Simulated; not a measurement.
# FH5OSi2: molecular dynamics

The plan is to follow the molecule's vibrations and see whether its bonds hold. The start is relaxed first. Runs: 40 steps of 4 fs under a Langevin thermostat at 100 K; 166 steps of 0.5 fs under a Langevin thermostat, set from 300 K to 600 K by a schedule; 166 steps of 0.5 fs at constant energy, with velocities drawn for 500 K. SMILES of the start: F[SiH2]O[SiH3].

All numbers below are computed with an electronic-structure code (RKS PBE0/6-31G).

### Step 1. The structure to begin with

Bond lengths: Si1–O2 1.680 Å, O2–Si3 1.680 Å, Si3–H4 1.460 Å, Si3–H5 1.460 Å, Si3–H6 1.460 Å, Si1–H7 1.460 Å, Si1–H8 1.459 Å, Si1–F9 1.589 Å. Angles: Si1–O2–Si3 125.0°, O2–Si1–H7 109.5°, O2–Si1–H8 109.5°, O2–Si1–F9 109.5°, H7–Si1–H8 109.5°, H7–Si1–F9 109.5°, H8–Si1–F9 109.5°, O2–Si3–H4 109.5°, O2–Si3–H5 109.5°, O2–Si3–H6 109.5°, H4–Si3–H5 109.4°, H4–Si3–H6 109.4°, H5–Si3–H6 109.4°.

Coordinates:

```xyz
9

Si    0.0000    0.0000    0.0000
O     0.0000    0.0000    1.6800
Si   -1.3147   -0.4067    2.6436
H    -2.2390   -1.2403    1.8804
H    -0.8506   -1.1432    3.8157
H    -1.9987    0.8095    3.0733
H     1.3768    0.0000   -0.4862
H    -0.6877    1.1914   -0.4862
F    -0.7489   -1.2974   -0.5295
```

### Step 2. Relaxing the start

Input file input.yaml:

```yaml
crystal:
  periodic: [false, false, false]
  atoms:
    - { symbol: Si, position_ang: [0.0, 0.0, 0.0] }
    - { symbol: O, position_ang: [0.0, 0.0, 1.68] }
    - { symbol: Si, position_ang: [-1.3147, -0.4067, 2.6436] }
    - { symbol: H, position_ang: [-2.239, -1.2403, 1.8804] }
    - { symbol: H, position_ang: [-0.8506, -1.1432, 3.8157] }
    - { symbol: H, position_ang: [-1.9987, 0.8095, 3.0733] }
    - { symbol: H, position_ang: [1.3768, 0.0, -0.4862] }
    - { symbol: H, position_ang: [-0.6877, 1.1914, -0.4862] }
    - { symbol: F, position_ang: [-0.7489, -1.2974, -0.5295] }
basis:
  gaussian: { orbitals: "6-31G" }
hamiltonian:
  xc: pbe0
relax:
  f_tol: 0.02
  max_steps: 40
```

Launch:

```sh
$ dft run input.yaml --threads 1 --pin off --max-ram 2048MiB --backend cpu --events-out ev --progress --plain --runs-dir out
```

The log of the run, cut to the lines that bear on the results:

```text
Warning: RAYON_NUM_THREADS=1 ignored (pool sized by the plan → 1); use --threads N
[...]
Functional definition: PBE0
[...]
653 factors; integrals over basis functions are off by at most 1.5e-4 eV
[...]
mean field -20586.94784397 eV, -756.5563789315 hartree, gradient 4.2e-5 eV, S^2 0.000000; 0 other end points of the search recorded, 0 dependent functions left out
[...]
reference -20586.94787446 eV, -756.5563800520 hartree; 25, 25 occupied and 29, 29 virtual orbitals, 653 factors
relax step   1: F+E_penalty+E_count = -20586.94784397 eV  Δ(F+E_penalty+E_count) = +0.000e0 eV  max|allowed force component| = 3.129e0 eV/Å  Δτ_max = 0.0000 Å  (24 SCF iters, accepted)
[...]
relax step   4: F+E_penalty+E_count = -20587.46881170 eV  Δ(F+E_penalty+E_count) = -5.859e-2 eV  max|allowed force component| = 1.949e-1 eV/Å  Δτ_max = 0.2000 Å  (28 SCF iters, accepted)
[...]
relax step   7: F+E_penalty+E_count = -20587.50228531 eV  Δ(F+E_penalty+E_count) = -2.158e-3 eV  max|allowed force component| = 2.972e-2 eV/Å  Δτ_max = 0.0585 Å  (29 SCF iters, accepted)
[...]
relax step  10: F+E_penalty+E_count = -20587.50174200 eV  Δ(F+E_penalty+E_count) = +1.226e-3 eV  max|allowed force component| = 1.031e-1 eV/Å  Δτ_max = 0.0979 Å  (28 SCF iters, rejected (line search))
[...]
relax step  13: F+E_penalty+E_count = -20587.50346562 eV  Δ(F+E_penalty+E_count) = -6.633e-5 eV  max|allowed force component| = 2.298e-2 eV/Å  Δτ_max = 0.0133 Å  (22 SCF iters, accepted)
[...]
relax step  14: F+E_penalty+E_count = -20587.50358085 eV  Δ(F+E_penalty+E_count) = -1.152e-4 eV  max|allowed force component| = 2.744e-3 eV/Å  Δτ_max = 0.0130 Å  (23 SCF iters, accepted)
653 factors; integrals over basis functions are off by at most 1.6e-4 eV
mean field -20587.50358085 eV, -756.5768018850 hartree, gradient 1.4e-5 eV, S^2 0.000000; 1 other end points of the search recorded, 0 dependent functions left out
[...]
reference -20587.50361225 eV, -756.5768030392 hartree; 25, 25 occupied and 29, 29 virtual orbitals, 653 factors
Total energy: -20587.50361225 eV, -756.5768030392 hartree
Atom 0 at     0.037704     0.041986    -0.169035 Å, force     0.000373     0.002744     0.002374 eV/Å
Atom 1 at    -0.647854    -0.058923     1.342102 Å, force    -0.000736     0.000540    -0.001919 eV/Å
Atom 2 at    -1.445604    -0.431396     2.789634 Å, force     0.000162     0.000195     0.000307 eV/Å
Atom 3 at    -2.582558    -1.375143     2.519418 Å, force    -0.000323    -0.000517     0.000552 eV/Å
Atom 4 at    -0.476763    -1.069544     3.745033 Å, force     0.000549    -0.000216    -0.000874 eV/Å
Atom 5 at    -1.973746     0.841785     3.385903 Å, force    -0.000139     0.000253     0.000531 eV/Å
Atom 6 at     1.527440    -0.037737    -0.048883 Å, force     0.000183    -0.000678     0.000524 eV/Å
Atom 7 at    -0.452843     1.276748    -0.857367 Å, force     0.000238     0.000038    -0.000159 eV/Å
Atom 8 at    -0.448574    -1.274475    -1.115706 Å, force    -0.000306    -0.002358    -0.001336 eV/Å
Dipole moment:     0.057603     0.285533     0.341045 e Å
```

Wall time 43 s (1 thread of Arm Neoverse V1, shared host); peak memory 0.13 GiB.

The steps of the relaxation:

| step | energy from step 1 (eV) | largest force component (eV/Å) |
| --- | --- | --- |
| 1 | 0.0000 | 3.1295 |
| 2 | -0.3340 | 1.6575 |
| 3 | -0.4624 | 0.4056 |
| 4 | -0.5210 | 0.1949 |
| 5 | -0.5286 | 0.2602 |
| 6 | -0.5523 | 0.1041 |
| 7 | -0.5544 | 0.0297 |
| 8x | -0.5491 | 0.1966 |
| 9 | -0.5551 | 0.0894 |
| 10x | -0.5539 | 0.1031 |
| 11 | -0.5556 | 0.0420 |
| 12x | -0.5554 | 0.0393 |
| 13 | -0.5556 | 0.0230 |
| 14 | -0.5557 | 0.0027 |

Step 1 is the start. 3 steps were tried and not accepted (marked x).

After: Bond lengths: Si1–O2 1.662 Å, O2–Si3 1.694 Å, Si3–H4 1.502 Å, Si3–H5 1.503 Å, Si3–H6 1.502 Å, Si1–H7 1.497 Å, Si1–H8 1.496 Å, Si1–F9 1.693 Å. Angles: Si1–O2–Si3 169.8°, O2–Si1–H7 109.5°, O2–Si1–H8 109.5°, O2–Si1–F9 110.0°, H7–Si1–H8 114.0°, H7–Si1–F9 106.8°, H8–Si1–F9 106.9°, O2–Si3–H4 109.9°, O2–Si3–H5 109.4°, O2–Si3–H6 108.6°, H4–Si3–H5 109.6°, H4–Si3–H6 109.7°, H5–Si3–H6 109.5°.

### Step 3. Run 1

40 steps of 4 fs under a Langevin thermostat at 100 K, from the relaxed start.

Input file input.yaml:

```yaml
crystal:
  periodic: [false, false, false]
  atoms:
    - { symbol: Si, position_ang: [0.037704, 0.041986, -0.169035] }
    - { symbol: O, position_ang: [-0.647854, -0.058923, 1.342102] }
    - { symbol: Si, position_ang: [-1.445604, -0.431396, 2.789634] }
    - { symbol: H, position_ang: [-2.582558, -1.375143, 2.519418] }
    - { symbol: H, position_ang: [-0.476763, -1.069544, 3.745033] }
    - { symbol: H, position_ang: [-1.973746, 0.841785, 3.385903] }
    - { symbol: H, position_ang: [1.52744, -0.037737, -0.048883] }
    - { symbol: H, position_ang: [-0.452843, 1.276748, -0.857367] }
    - { symbol: F, position_ang: [-0.448574, -1.274475, -1.115706] }
basis:
  gaussian: { orbitals: "6-31G" }
hamiltonian:
  xc: pbe0
md:
  timestep: 4.0
  n_steps: 40
  ensemble: nvt_langevin
  temperature: 100.0
  initial_velocities: maxwell_boltzmann
  seed: 235525
  friction: 0.02
```

Launch:

```sh
$ dft run input.yaml --threads 1 --pin off --max-ram 2048MiB --backend cpu --events-out ev --progress --plain --runs-dir out
```

The log of the run, cut to the lines that bear on the results:

```text
Warning: RAYON_NUM_THREADS=1 ignored (pool sized by the plan → 1); use --threads N
[...]
[... 1 set-up line as earlier in the session ...]
[...]
647 factors; integrals over basis functions are off by at most 1.6e-4 eV
[...]
mean field -20587.50357123 eV, -756.5768015314 hartree, gradient 1.9e-5 eV, S^2 0.000000; 0 other end points of the search recorded, 0 dependent functions left out
[...]
reference -20587.50360276 eV, -756.5768026905 hartree; 25, 25 occupied and 29, 29 virtual orbitals, 647 factors
md step     0: t =     0.00 fs  T =    88.9 K  F+E_penalty+E_count = -20587.50357123 eV  E_kin = 0.103408 eV  (24 SCF iters)
[...]
md step    10: t =    40.00 fs  T =   105.0 K  F+E_penalty+E_count = -20587.36089967 eV  E_kin = 0.122186 eV  (28 SCF iters)
[...]
md step    20: t =    80.00 fs  T =   197.0 K  F+E_penalty+E_count = -20587.16440541 eV  E_kin = 0.229129 eV  (28 SCF iters)
[...]
Total energy: -20581.03216148 eV, -756.3389816096 hartree
Atom 0 at     0.276402    -0.408278    -0.021682 Å, force    -0.353205    -0.904322     0.355608 eV/Å
Atom 1 at    -0.815730    -0.366611     1.268718 Å, force    -0.080805    -0.054916    -0.175784 eV/Å
Atom 2 at    -1.770708    -0.273517     2.708943 Å, force     0.218013    -0.893016    -0.247056 eV/Å
Atom 3 at    -3.140336    -0.975553     2.597204 Å, force     0.698916     0.249432    -0.117567 eV/Å
Atom 4 at    -0.935441    -0.865028     3.829337 Å, force    -0.216978    -0.060283    -0.209937 eV/Å
Atom 5 at    -1.944343     1.139386     3.009464 Å, force    -0.239338     0.865218     0.127434 eV/Å
Atom 6 at     1.258713    -1.563572     0.367607 Å, force    -0.130765     0.503131    -0.184642 eV/Å
Atom 7 at     1.337149    10.285540    -3.506294 Å, force    -0.001254    -0.014275     0.005136 eV/Å
Atom 8 at    -0.469431    -0.975781    -1.465131 Å, force     0.105416     0.309030     0.446807 eV/Å
Dipole moment:    -0.059737    -0.641886     0.859910 e Å
```

Run time: 1.9 min. Hardware: 1 thread of Arm Neoverse V1, shared host; peak memory 0.11 GiB.

### Step 4. What the atoms did

One step in 3; energies are changes from step 0:

| time (fs) | T (K) | potential energy change (meV/atom) |
| --- | --- | --- |
| 0.0 | 89 | 0.0 |
| 12.0 | 95 | 8.0 |
| 24.0 | 98 | 10.5 |
| 36.0 | 130 | 6.5 |
| 48.0 | 120 | 12.8 |
| 60.0 | 147 | 14.6 |
| 72.0 | 206 | 42.2 |
| 84.0 | 240 | 33.4 |
| 96.0 | 206 | 79.9 |
| 108.0 | 246 | 93.3 |
| 120.0 | 1821 | 216.6 |
| 132.0 | 3465 | 689.8 |
| 144.0 | 2160 | 706.2 |
| 156.0 | 1293 | 716.4 |
| 160.0 | 1040 | 719.1 |

time (fs), T (K) and a bar:
```
      0.0         89 
      8.0         40 
     12.0         95 
     20.0        109 
     28.0         92 
     36.0        130 
     40.0        105 
     48.0        120 
     56.0        111 
     64.0        106 
     68.0        179 #
     76.0         76 
     84.0        240 #
     92.0        283 #
     96.0        206 #
    104.0        243 #
    112.0        188 #
    120.0       1821 ########
    124.0       7037 ##############################
    132.0       3465 ###############
    140.0       2433 ##########
    148.0       1852 ########
    152.0       1572 #######
    160.0       1040 ####
```

Bonds that form or break, judged by distance (formed within 1.15 times the sum of covalent radii and held on average over 12 fs, broken when stretched by half; pairs already stretched at the start don't count as bonds):

| time (fs) | bond | event |
| --- | --- | --- |
| 124.0 | Si1–H8 | breaks |

### Step 5. Positions and forces

Positions (Å) and forces (eV/Å):

```xyz
9
time_fs=20.0 T=109 dE=0.0759
Si    0.081    0.055   -0.165    0.107    0.491   -0.196
O    -0.667   -0.074    1.313   -0.486   -0.056    0.729
Si   -1.480   -0.460    2.787    0.343    0.255   -0.711
H    -2.703   -1.316    2.515    0.246    0.136    0.040
H    -0.489   -1.197    3.657   -0.187    0.070    0.004
H    -1.903    0.851    3.420    0.068   -0.253   -0.031
H     1.576   -0.155    0.037   -0.405    0.184   -0.147
H    -0.332    1.387   -0.869    0.313   -0.874    0.454
F    -0.450   -1.224   -1.137    0.001    0.046   -0.142
9
time_fs=40.0 T=105 dE=0.1427
Si    0.124    0.025   -0.118    0.218   -2.063    0.690
O    -0.717   -0.072    1.306    0.138    0.052   -0.019
Si   -1.471   -0.469    2.753   -0.364    0.167    0.478
H    -2.714   -1.231    2.468   -0.279   -0.092   -0.096
H    -0.643   -1.321    3.661    0.301   -0.067   -0.038
H    -1.804    0.800    3.497    0.028   -0.052   -0.108
H     1.549   -0.261    0.155    0.360   -0.092    0.029
H    -0.101    1.259   -0.719   -0.428    2.082   -1.003
F    -0.418   -1.162   -1.201    0.026    0.065    0.068
9
time_fs=60.0 T=147 dE=0.1311
Si    0.183   -0.016   -0.099   -0.160    1.175    0.189
O    -0.752   -0.037    1.306    0.981    0.068   -1.847
Si   -1.523   -0.443    2.722    0.110   -0.428    0.929
H    -2.790   -1.210    2.440    0.089    0.060    0.105
H    -0.531   -1.269    3.549   -0.456    0.136   -0.110
H    -1.776    0.858    3.408   -0.225    0.037    0.232
H     1.619   -0.416    0.196   -0.379    0.120    0.012
H     0.029    1.423   -0.728    0.141   -1.173    0.443
F    -0.363   -1.139   -1.240   -0.101    0.004    0.047
9
time_fs=80.0 T=197 dE=0.3392
Si    0.207   -0.049   -0.089   -0.053    1.649   -1.572
O    -0.741   -0.056    1.273   -0.256    0.061    0.563
Si   -1.584   -0.388    2.729   -0.431   -0.368   -0.454
H    -2.791   -1.256    2.367    0.335    0.323    0.140
H    -0.716   -1.173    3.670    0.130    0.034   -0.026
H    -2.050    0.865    3.435    0.149   -0.049   -0.256
H     1.587   -0.524    0.296   -0.166    0.127   -0.119
H     0.141    1.463   -0.865    0.137   -2.067    1.208
F    -0.375   -1.129   -1.285    0.155    0.290    0.516
9
time_fs=100.0 T=218 dE=0.1466
Si    0.206   -0.084   -0.075    0.488   -1.964    0.865
O    -0.740   -0.084    1.282   -0.500   -0.260    0.459
Si   -1.657   -0.362    2.696    0.634    0.179   -0.242
H    -2.852   -1.186    2.393   -0.211   -0.246   -0.077
H    -0.786   -1.036    3.741   -0.166    0.082   -0.172
H    -2.091    0.981    3.169   -0.083    0.158    0.192
H     1.551   -0.638    0.305   -0.042   -0.034   -0.089
H     0.265    1.216   -0.569    0.037    2.169   -0.924
F    -0.383   -1.067   -1.313   -0.157   -0.084   -0.012
9
time_fs=120.0 T=1821 dE=1.9494
Si    0.223   -0.114   -0.056   -1.086  -13.140    4.617
O    -0.762   -0.162    1.290   -0.062    0.244   -0.218
Si   -1.700   -0.322    2.684   -0.442   -0.638    0.414
H    -2.933   -1.216    2.466    0.403    0.475   -0.139
H    -0.869   -1.057    3.698    0.072    0.089    0.084
H    -2.125    1.010    3.275    0.112   -0.144   -0.298
H     1.552   -0.739    0.269   -0.094   -0.062    0.081
H     0.329    0.955   -0.457    1.133   13.146   -4.769
F    -0.417   -1.024   -1.341   -0.035    0.029    0.228
9
time_fs=140.0 T=2433 dE=6.3629
Si    0.244   -0.306   -0.004   -0.120    0.440    0.010
O    -0.802   -0.273    1.289    0.803   -0.152   -0.728
Si   -1.726   -0.302    2.697    0.100    1.161    0.311
H    -2.907   -1.020    2.329   -1.230   -0.829   -0.107
H    -0.968   -0.977    3.785    0.129   -0.004    0.223
H    -2.136    1.129    3.014    0.252   -0.336    0.132
H     1.457   -1.122    0.367    0.144   -0.176    0.024
H     0.967    6.766   -2.448   -0.003   -0.037    0.015
F    -0.445   -0.997   -1.394   -0.076   -0.067    0.119
9
time_fs=160.0 T=1040 dE=6.4715
Si    0.276   -0.408   -0.022   -0.353   -0.904    0.356
O    -0.816   -0.367    1.269   -0.081   -0.055   -0.176
Si   -1.771   -0.274    2.709    0.218   -0.893   -0.247
H    -3.140   -0.976    2.597    0.699    0.249   -0.118
H    -0.935   -0.865    3.829   -0.217   -0.060   -0.210
H    -1.944    1.139    3.010   -0.239    0.865    0.127
H     1.259   -1.564    0.368   -0.131    0.503   -0.185
H     1.337   10.286   -3.506   -0.001   -0.014    0.005
F    -0.469   -0.976   -1.465    0.105    0.309    0.447
```

Reading of run 1. The temperature runs away to 7037 K: the integration has become unstable, and nothing after that is physical.

### Step 6. Run 2

166 steps of 0.5 fs under a Langevin thermostat, set from 300 K to 600 K by a schedule, from the relaxed start.

input.yaml: that of step 3 with these lines changed.

```diff
@@ -17,8 +17,11 @@
 md:
-  timestep: 4.0
-  n_steps: 40
+  timestep: 0.5
+  n_steps: 166
   ensemble: nvt_langevin
-  temperature: 100.0
+  temperature: 300.0
   initial_velocities: maxwell_boltzmann
-  seed: 235525
-  friction: 0.02
+  seed: 720885
+  friction: 0.01
+  temperature_schedule:
+    - { n_steps: 41, end_temperature: 300.0 }
+    - { n_steps: 125, end_temperature: 600.0 }
```

Launch:

```sh
$ dft run input.yaml --threads 1 --pin off --max-ram 2048MiB --backend cpu --events-out ev --progress --plain --runs-dir out
```

The log of the run, cut to the lines that bear on the results:

```text
Warning: RAYON_NUM_THREADS=1 ignored (pool sized by the plan → 1); use --threads N
[...]
[... 1 set-up line as earlier in the session ...]
[...]
647 factors; integrals over basis functions are off by at most 1.6e-4 eV
[...]
mean field -20587.50357123 eV, -756.5768015314 hartree, gradient 1.9e-5 eV, S^2 0.000000; 0 other end points of the search recorded, 0 dependent functions left out
[...]
reference -20587.50360276 eV, -756.5768026905 hartree; 25, 25 occupied and 29, 29 virtual orbitals, 647 factors
md step     0: t =     0.00 fs  T =   266.7 K (target 300.0 K)  F+E_penalty+E_count = -20587.50357123 eV  E_kin = 0.310224 eV  (24 SCF iters)
[...]
md step    20: t =    10.00 fs  T =   134.6 K (target 300.0 K)  F+E_penalty+E_count = -20587.35217123 eV  E_kin = 0.156602 eV  (23 SCF iters)
[...]
md step    40: t =    20.00 fs  T =   195.2 K (target 300.0 K)  F+E_penalty+E_count = -20587.37794912 eV  E_kin = 0.227083 eV  (22 SCF iters)
[...]
md step    60: t =    30.00 fs  T =   166.4 K (target 344.4 K)  F+E_penalty+E_count = -20587.27522428 eV  E_kin = 0.193597 eV  (23 SCF iters)
[...]
md step    80: t =    40.00 fs  T =   206.7 K (target 392.4 K)  F+E_penalty+E_count = -20587.31813985 eV  E_kin = 0.240480 eV  (23 SCF iters)
md step    81: t =    40.50 fs  T =   214.7 K (target 394.8 K)  F+E_penalty+E_count = -20587.32758073 eV  E_kin = 0.249773 eV  (24 SCF iters)
md step    82: t =    41.00 fs  T =   208.9 K (target 397.2 K)  F+E_penalty+E_count = -20587.33708770 eV  E_kin = 0.242964 eV  (24 SCF iters)
```

### Step 7. The log goes on: dynamics from the start

The log, continued, cut to the lines that bear on the results:

```text
md step    83: t =    41.50 fs  T =   208.6 K (target 399.6 K)  F+E_penalty+E_count = -20587.34412744 eV  E_kin = 0.242652 eV  (23 SCF iters)
[...]
md step   104: t =    52.00 fs  T =   299.1 K (target 450.0 K)  F+E_penalty+E_count = -20587.39179442 eV  E_kin = 0.347905 eV  (23 SCF iters)
[...]
md step   125: t =    62.50 fs  T =   238.6 K (target 500.4 K)  F+E_penalty+E_count = -20587.36232019 eV  E_kin = 0.277615 eV  (24 SCF iters)
[...]
md step   146: t =    73.00 fs  T =   249.0 K (target 550.8 K)  F+E_penalty+E_count = -20587.36508871 eV  E_kin = 0.289649 eV  (24 SCF iters)
[...]
md step   165: t =    82.50 fs  T =   213.7 K (target 596.4 K)  F+E_penalty+E_count = -20587.28953864 eV  E_kin = 0.248589 eV  (23 SCF iters)
[...]
md step   166: t =    83.00 fs  T =   194.2 K (target 598.8 K)  F+E_penalty+E_count = -20587.28130571 eV  E_kin = 0.225935 eV  (24 SCF iters)
Total energy: -20587.28133754 eV, -756.5686345942 hartree
Atom 0 at     0.258247     0.067602    -0.093836 Å, force    -0.877392    -1.284403     0.177623 eV/Å
Atom 1 at    -0.760463    -0.039658     1.229308 Å, force     0.095001     0.181249    -0.312220 eV/Å
Atom 2 at    -1.567342    -0.063790     2.724248 Å, force     1.997504     0.997374     0.032788 eV/Å
Atom 3 at    -2.300836    -1.293622     2.947310 Å, force    -0.754507    -0.646215     0.002006 eV/Å
Atom 4 at    -0.408119    -0.005151     3.715370 Å, force    -0.379500    -0.124671     0.089902 eV/Å
Atom 5 at    -2.249452     1.254629     2.858074 Å, force    -0.540184    -0.055534     0.043433 eV/Å
Atom 6 at     1.649140    -0.324471     0.240750 Å, force     0.333095     0.294701     0.191978 eV/Å
Atom 7 at     0.036174     1.359093    -0.788809 Å, force     0.070425     0.199703    -0.125741 eV/Å
Atom 8 at    -0.214075    -1.224197    -1.107015 Å, force     0.055558     0.437797    -0.099768 eV/Å
Dipole moment:     0.028115     0.394589     0.405714 e Å
```

It took 7.2 min on 1 thread of Arm Neoverse V1, shared host; peak memory 0.11 GiB.

### Step 8. Frames and traces

One step in 7; energies are changes from step 0:

| time (fs) | T (K) | potential energy change (meV/atom) |
| --- | --- | --- |
| 0.0 | 267 | 0.0 |
| 3.5 | 202 | 8.1 |
| 7.0 | 141 | 12.5 |
| 10.5 | 130 | 17.1 |
| 14.0 | 206 | 11.8 |
| 17.5 | 198 | 14.5 |
| 21.0 | 205 | 13.2 |
| 24.5 | 210 | 17.0 |
| 28.0 | 188 | 22.2 |
| 31.5 | 182 | 26.1 |
| 35.0 | 223 | 21.4 |
| 38.5 | 189 | 22.2 |
| 42.0 | 232 | 17.2 |
| 45.5 | 261 | 17.4 |
| 49.0 | 274 | 16.8 |
| 52.5 | 288 | 12.4 |
| 56.0 | 207 | 15.5 |
| 59.5 | 288 | 12.8 |
| 63.0 | 243 | 16.4 |
| 66.5 | 206 | 19.1 |
| 70.0 | 217 | 16.2 |
| 73.5 | 257 | 15.5 |
| 77.0 | 235 | 21.0 |
| 80.5 | 288 | 21.5 |
| 83.0 | 194 | 24.7 |

time (fs), T (K) and a bar:
```
      0.0        267 ######################
      3.5        202 ###########
      7.0        141 ##
     11.0        131 
     14.5        197 ###########
     18.0        201 ###########
     21.5        216 ##############
     25.5        198 ###########
     29.0        172 #######
     32.5        193 ##########
     36.0        201 ###########
     39.5        184 ########
     43.5        246 ##################
     47.0        277 #######################
     50.5        306 ############################
     54.0        226 ###############
     57.5        240 #################
     61.5        242 ##################
     65.0        213 #############
     68.5        216 ##############
     72.0        224 ###############
     76.0        251 ###################
     79.5        319 ##############################
     83.0        194 ##########
```

(Part 1 of 2 ends here.)
